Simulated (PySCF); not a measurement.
# C5H4FNO: runs on many settings, part 2 of 2

PySCF 2.14.0. Atoms count from 0. Earlier steps stand in the parts before.

**5. Indirect couplings: KT3/Sadlej pVTZ**

The job: settings as JSON, then the geometry in Å.

```
{"job": {"kind": "j", "xc": "KT3", "basis": "Sadlej pVTZ", "scf": {"conv": 1e-06}}, "charge": 0, "multiplicity": 1}
N     -3.602240    -0.774963    -0.728557
C     -2.563069    -0.639188    -0.279380
C     -1.230902    -0.480747     0.303998
F     -1.286885     0.509670     1.278728
O     -0.337049    -0.155993    -0.676818
C      1.028393    -0.215797    -0.270557
C      1.612470     0.908219     0.515389
C      1.930759     0.860078    -0.747537
H     -0.958128    -1.406672     0.852864
H      1.354107    -1.246237    -0.137330
H      1.636149     1.382356     1.465035
H      2.417593     1.258588    -1.601861
```

With the program's defaults for keys left out, this is: KT3/Sadlej pVTZ indirect spin-spin coupling, non-relativistic, gas phase.

Output:

```text
final grid: 111336 points
cycle   1  E = -428.7173766070  dE =  1.324e+00  |g| = 9.576e-01  |ddm| = 4.584e+01
cycle   2  E = -427.9898018557  dE =  7.276e-01  |g| = 2.114e+00  |ddm| = 9.396e+00
cycle   3  E = -428.8582871327  dE = -8.685e-01  |g| = 4.135e-01  |ddm| = 3.893e+00
cycle   4  E = -428.8928691788  dE = -3.458e-02  |g| = 1.533e-01  |ddm| = 1.189e+00
cycle   5  E = -428.8976662320  dE = -4.797e-03  |g| = 4.840e-02  |ddm| = 6.502e-01
cycle   6  E = -428.8981578250  dE = -4.916e-04  |g| = 1.733e-02  |ddm| = 2.529e-01
cycle   7  E = -428.8982192974  dE = -6.147e-05  |g| = 4.695e-03  |ddm| = 5.361e-02
cycle   8  E = -428.8982237235  dE = -4.426e-06  |g| = 1.518e-03  |ddm| = 1.945e-02
cycle   9  E = -428.8982242284  dE = -5.049e-07  |g| = 5.690e-04  |ddm| = 8.963e-03
converged SCF energy = -428.8982242284

Indirect spin-spin couplings (Hz)
  i      j    bonds     total        FC       PSO       DSO        SD
  0 N    1 C    1     -2.128     2.160     1.237    -0.017    -5.509
  0 N    2 C    2      4.381     4.934    -0.326     0.049    -0.276
  0 N    3 F    3      1.726    -0.786     1.307     0.136     1.069
  0 N    4 O    3      0.155     0.420    -0.225    -0.015    -0.026
  0 N    8 H    3     -1.232    -1.024    -0.389     0.181    -0.001
  1 C    2 C    1     80.151    81.361    -1.577     0.367         -
  1 C    3 F    2     24.140    25.541    -1.768     0.149     0.218
  1 C    4 O    2    -14.001   -14.012     0.053    -0.042         -
  1 C    5 C    3      7.505     7.517     0.045    -0.057         -
  1 C    6 C    4     -0.366    -0.365     0.045    -0.046         -
  1 C    8 H    2      0.430     0.481    -0.174     0.123         -
  1 C    9 H    4     -0.428    -0.404     0.138    -0.162         -
  1 C   11 H    5     -0.176    -0.139     0.137    -0.174         -
  2 C    3 F    1   -339.758  -355.504     1.652     1.092    13.002
  2 C    4 O    1     38.457    35.061     3.582    -0.185         -
  2 C    5 C    2     -1.695    -1.502    -0.227     0.034         -
  2 C    6 C    3      2.934     2.941    -0.007     0.000         -
  2 C    7 C    3      5.697     5.734     0.041    -0.077         -
  2 C    8 H    1    173.938   173.225    -0.759     1.472         -
  2 C    9 H    3     -0.176    -0.111    -0.110     0.045         -
  2 C   10 H    4      1.923     1.959     0.066    -0.102         -
  2 C   11 H    4      1.025     1.124     0.240    -0.338         -
  3 F    4 O    2    -22.794     2.952   -14.834     0.014   -10.927
  3 F    5 C    3     -0.074    -0.045     0.140     0.036    -0.205
  3 F    6 C    4     -1.763    -1.653    -0.174     0.205    -0.140
  3 F    7 C    4      0.617     0.962    -0.005    -0.188    -0.153
  3 F    8 H    2     63.760    66.965     1.601    -0.464    -4.343
  3 F    9 H    4      3.868     3.840     1.327    -0.923    -0.376
  3 F   10 H    5      3.037     3.095    -1.035     0.720     0.257
  3 F   11 H    5     -0.632    -0.209     0.639    -1.008    -0.055
  4 O    5 C    1     40.371    40.468     0.070    -0.167         -
  4 O    6 C    2     -0.458    -0.451    -0.011     0.004         -
  4 O    7 C    2     -6.011    -6.083     0.076    -0.004         -
  4 O    8 H    2     -1.713    -2.091     0.301     0.078         -
  4 O    9 H    2    -11.365   -11.391    -0.032     0.058         -
  4 O   10 H    3     -0.217    -0.254    -0.113     0.150         -
  4 O   11 H    3      1.421     1.458    -0.141     0.104         -
  5 C    6 C    1     -0.304     0.892    -1.416     0.220         -
  5 C    7 C    1      8.100     9.184    -1.299     0.216         -
  5 C    8 H    3      4.820     4.747    -0.147     0.221         -
  5 C    9 H    1    211.777   211.076    -0.512     1.214         -
  5 C   10 H    2     -1.284    -1.016     0.244    -0.512         -
  5 C   11 H    2     -0.452    -0.199     0.284    -0.538         -
  6 C    7 C    1     44.983    50.978    -6.160     0.164         -
  6 C    9 H    2     -0.489    -0.225     0.078    -0.342         -
  6 C   10 H    1    240.953   241.558    -1.466     0.861         -
  6 C   11 H    2      0.042     0.988    -0.047    -0.899         -
  7 C    8 H    4     -0.621    -0.420     0.135    -0.336         -
  7 C    9 H    2     -1.643    -1.385     0.115    -0.373         -
  7 C   10 H    2      1.189     2.098    -0.022    -0.886         -
  7 C   11 H    1    240.965   241.421    -1.266     0.810         -
  8 H    9 H    4      0.827     0.374    -1.140     1.593         -
  8 H   10 H    5     -0.165    -0.060     0.338    -0.443         -
  8 H   11 H    5     -0.259     0.145     0.972    -1.375         -
  9 H   10 H    3     -3.172    -2.550     1.279    -1.900         -
  9 H   11 H    3     -2.642    -2.005     1.336    -1.973         -
 10 H   11 H    3     -0.565     0.340     1.721    -2.627         -
```

Wall time 42 s (1 thread of Arm Neoverse V2, shared host); peak memory 0.74 GiB.

This basis has no tight s functions, so the Fermi-contact terms are rough.

Beyond four bonds or across contacts, the largest of 1 Hz or more: F3–H10 3.0 Hz.

Couplings of 1 Hz or more over one to four bonds, nine at most for each number (isotopes 13C, 19F, 1H, 15N, 17O):

| pair | bonds | J (Hz) | Fermi contact (Hz) | dihedral (°) |
| --- | --- | --- | --- | --- |
| C2–F3 | 1 | -339.8 | -355.5 | – |
| C7–H11 | 1 | 241.0 | 241.4 | – |
| C6–H10 | 1 | 241.0 | 241.6 | – |
| C5–H9 | 1 | 211.8 | 211.1 | – |
| C2–H8 | 1 | 173.9 | 173.2 | – |
| C1–C2 | 1 | 80.2 | 81.4 | – |
| C6–C7 | 1 | 45.0 | 51.0 | – |
| O4–C5 | 1 | 40.4 | 40.5 | – |
| C2–O4 | 1 | 38.5 | 35.1 | – |
| F3–H8 | 2 | 63.8 | 67.0 | – |
| C1–F3 | 2 | 24.1 | 25.5 | – |
| F3–O4 | 2 | -22.8 | 3.0 | – |
| C1–O4 | 2 | -14.0 | -14.0 | – |
| O4–H9 | 2 | -11.4 | -11.4 | – |
| O4–C7 | 2 | -6.0 | -6.1 | – |
| N0–C2 | 2 | 4.4 | 4.9 | – |
| O4–H8 | 2 | -1.7 | -2.1 | – |
| C2–C5 | 2 | -1.7 | -1.5 | – |
| C1–C5 | 3 | 7.5 | 7.5 | -169 |
| C2–C7 | 3 | 5.7 | 5.7 | -139 |
| C5–H8 | 3 | 4.8 | 4.7 | -47 |
| H9–H10 | 3 | -3.2 | -2.5 | -75 |
| C2–C6 | 3 | 2.9 | 2.9 | -79 |
| H9–H11 | 3 | -2.6 | -2.0 | 75 |
| N0–F3 | 3 | 1.7 | -0.8 | – |
| O4–H11 | 3 | 1.4 | 1.5 | -70 |
| N0–H8 | 3 | -1.2 | -1.0 | – |
| F3–H9 | 4 | 3.9 | 3.8 | – |
| C2–H10 | 4 | 1.9 | 2.0 | – |
| F3–C6 | 4 | -1.8 | -1.7 | – |
| C2–H11 | 4 | 1.0 | 1.1 | – |

The spin-dipole term was solved for some atoms only; pairs without it lack that part.

The response was solved for the nuclei of C, F, H, N alone, so couplings that need other nuclei can be missing.

Quadrupole couplings from the field gradients of the same density:

| atom | isotope | eQq/h (MHz) | η |
| --- | --- | --- | --- |
| O4 | 17O | -10.8 | 0.89 |
| N0 | 14N | -3.778 | 0.06 |

Joined with the shifts from before (PBE0/pcSseg-1, scaled to CDCl3), the couplings predict the line list below for 300 MHz.

¹H NMR δ 7.51 (dd, J = 3.2, 3.0 Hz, 1H), 7.34 (d, J = 2.6 Hz, 1H), 5.90 (d, J = 63.8 Hz, 1H), 3.98 (dt, J = 3.9, 2.9 Hz, 1H).

**6. Nuclear shieldings: PBE0/pcJ-1**

Settings changed since step 5:

```diff
@@ -1,2 +1,2 @@
-{"job": {"kind": "j", "xc": "KT3", "basis": "Sadlej pVTZ", "scf": {"conv": 1e-06}}, "charge": 0, "multiplicity": 1}
+{"job": {"kind": "nmr", "xc": "PBE0", "basis": "pcJ-1", "pop": true}, "charge": 0, "multiplicity": 1}
 N     -3.602240    -0.774963    -0.728557
```

Method: GIAO PBE0/pcJ-1 NMR shielding, non-relativistic, gas phase.

Output:

```text
coarse grid: 11144 points
cycle   1  E = -421.9678702244  dE =  1.422e+00  |g| = 8.269e-01  |ddm| = 3.158e+00
cycle   2  E = -421.7084897136  dE =  2.594e-01  |g| = 1.444e+00  |ddm| = 1.387e+00
cycle   3  E = -422.0805204809  dE = -3.720e-01  |g| = 2.586e-01  |ddm| = 9.601e-01
cycle   4  E = -422.0922695277  dE = -1.175e-02  |g| = 9.523e-02  |ddm| = 2.017e-01
cycle   5  E = -422.0939888397  dE = -1.719e-03  |g| = 1.801e-02  |ddm| = 6.732e-02
cycle   6  E = -422.0940501207  dE = -6.128e-05  |g| = 5.512e-03  |ddm| = 1.799e-02
cycle   7  E = -422.0940557064  dE = -5.586e-06  |g| = 1.973e-03  |ddm| = 5.412e-03
final grid: 111336 points
cycle   8  E = -422.1588425615  dE = -1.490e-04  |g| = 1.172e-02  |ddm| = 2.121e-02
cycle   9  E = -422.1588145189  dE =  2.804e-05  |g| = 1.723e-02  |ddm| = 1.742e-02
cycle  10  E = -422.1588648225  dE = -5.030e-05  |g| = 1.792e-03  |ddm| = 1.107e-02
cycle  11  E = -422.1588653604  dE = -5.379e-07  |g| = 9.333e-04  |ddm| = 1.841e-03
cycle  12  E = -422.1588655017  dE = -1.413e-07  |g| = 4.014e-04  |ddm| = 7.135e-04
cycle  13  E = -422.1588655328  dE = -3.112e-08  |g| = 9.830e-05  |ddm| = 2.903e-04
cycle  14  E = -422.1588655346  dE = -1.784e-09  |g| = 2.127e-05  |ddm| = 7.077e-05
cycle  15  E = -422.1588655347  dE = -8.720e-11  |g| = 8.310e-06  |ddm| = 2.022e-05
converged SCF energy = -422.1588655347

GIAO shielding tensors (ppm)
atom      isotropic    diamagn.    paramagn.     s11        s22        s33       span
  0 N      -42.615     339.785    -382.400   -206.686   -198.341    277.183    483.868
  1 C       68.717     259.065    -190.347    -46.380    -43.017    295.549    341.929
  2 C       84.491     235.535    -151.044     50.543     90.041    112.888     62.344
  3 F      318.458     474.370    -155.912    211.498    354.768    389.109    177.611
  4 O      190.478     398.591    -208.113    148.598    169.988    252.849    104.251
  5 C      133.199     236.614    -103.416     76.092     84.734    238.770    162.678
  6 C       53.100     256.644    -203.543    -82.062     54.744    186.620    268.682
  7 C       60.507     260.989    -200.482    -74.171     68.901    186.790    260.961
  8 H       25.610      26.776      -1.166     23.888     24.379     28.564      4.676
  9 H       27.681      27.828      -0.147     22.002     25.799     35.243     13.241
 10 H       23.906      30.732      -6.826     20.804     24.455     26.458      5.654
 11 H       24.089      31.657      -7.568     21.226     24.838     26.202      4.977
```

It took 34 s on 1 thread of Arm Neoverse V2, shared host; peak memory 1 GiB.

In short: δ C6 134.2, C7 126.8, C1 118.6, C2 102.8, H10 7.91, H11 7.73 ppm.

**7. Run by run: NMR shifts**

Shifts (ppm) of some atoms, chosen among heavy atoms and hydrogens apart, with basis size and wall time:

| run | C7 | C2 | H10 | H8 | N0 | F3 | O4 | functions | time |
| --- | --- | --- | --- | --- | --- | --- | --- | --- | --- |
| PBE0/pcSseg-1 | 125.3 | 101.2 | 7.86 | 6.14 | 309.5 | -147.1 | 145.9 | 156 | 17 s |
| PBE0/pcJ-1 | 126.8 | 102.8 | 7.91 | 6.21 | 311.5 | -144.9 | 147.8 | 256 | 34 s |

**8. Run by run: electronic excitations**

Excitations and ground-state properties, with basis size and wall time:

```
             run  lowest singlet (eV)  brightest (eV)      f  gap (eV)  α (Å³)  μ (D)  functions  time
  PBE0/def2-SVPD                 6.34            7.44  0.032      7.97    9.44   4.86        198  32 s
PBE/ANO-RCC-VDZP                 5.80            6.69  0.037      5.68    8.70   4.75        132  54 s
```

**9. Outcome**

The summary covers parts 1 to 2.

```
                                       quantity                                 value
         ¹³C shifts against TMS (PBE0/pcSseg-1)  132.9, 125.3, 117.7, 101.2, 53.2 ppm
          ¹H shifts against TMS (PBE0/pcSseg-1)            7.86, 7.68, 6.14, 4.11 ppm
         ¹⁵N shifts against NH3 (PBE0/pcSseg-1)                             309.5 ppm
       ¹⁹F shifts against CFCl3 (PBE0/pcSseg-1)                            -147.1 ppm
         ¹⁷O shifts against H2O (PBE0/pcSseg-1)                             145.9 ppm
                lowest singlet (PBE0/def2-SVPD)           6.34 eV (195 nm), f = 0.002
       brightest single state of those computed           state 3, 7.44 eV, f = 0.032
                                 lowest triplet                               4.60 eV
largest coupling of the table (KT3/Sadlej pVTZ)              ¹J(C,F) C2–F3, -339.8 Hz
                       range of the shift of F3                  -147.1 to -144.9 ppm
                    range of the lowest singlet                       5.80 to 6.34 eV
```

What this shows: Single values in the summary come from the first sound run of each kind (PBE0/pcSseg-1; PBE0/def2-SVPD; KT3/Sadlej pVTZ), which need not be the best level. At PBE0/pcSseg-1: The widest tensor belongs to N0: span 483 ppm, with a paramagnetic part of -380 ppm. The lowest singlet, at 6.34 eV, is HOMO−1→LUMO 0.88 and is weak; of the 6 states computed, the strongest absorption comes from states 3 to 4 together at 7.44 eV. The lowest triplet lies 1.75 eV below the lowest singlet (triplets in Tamm-Dancoff, singlets in full TDDFT). In the run at KT3/Sadlej pVTZ, the largest coupling of the table is C2–F3, -339.8 Hz, of which the Fermi-contact term gives -355.5 Hz. Couplings across rotatable bonds belong to this one conformer; where others are populated, the observed values are averages. In ppm, F3 moves most: its shift spreads over 2.2 ppm, from -147.1 (PBE0/pcSseg-1) to -144.9 (PBE0/pcJ-1). Most of that comes from the computed reference, not from the atom's own shielding. The lowest singlet runs from 5.80 eV (PBE/ANO-RCC-VDZP) to 6.34 eV (PBE0/def2-SVPD), while the orbital gap spans 5.68 to 7.97 eV. Some runs use the Tamm-Dancoff approximation and others full TDDFT, which shifts states apart from functional and basis. The lowest state need not be the same one in every run. The runs solved for a few states only, so the brightest column depends on that window. Couplings from bases without tight functions are rough.
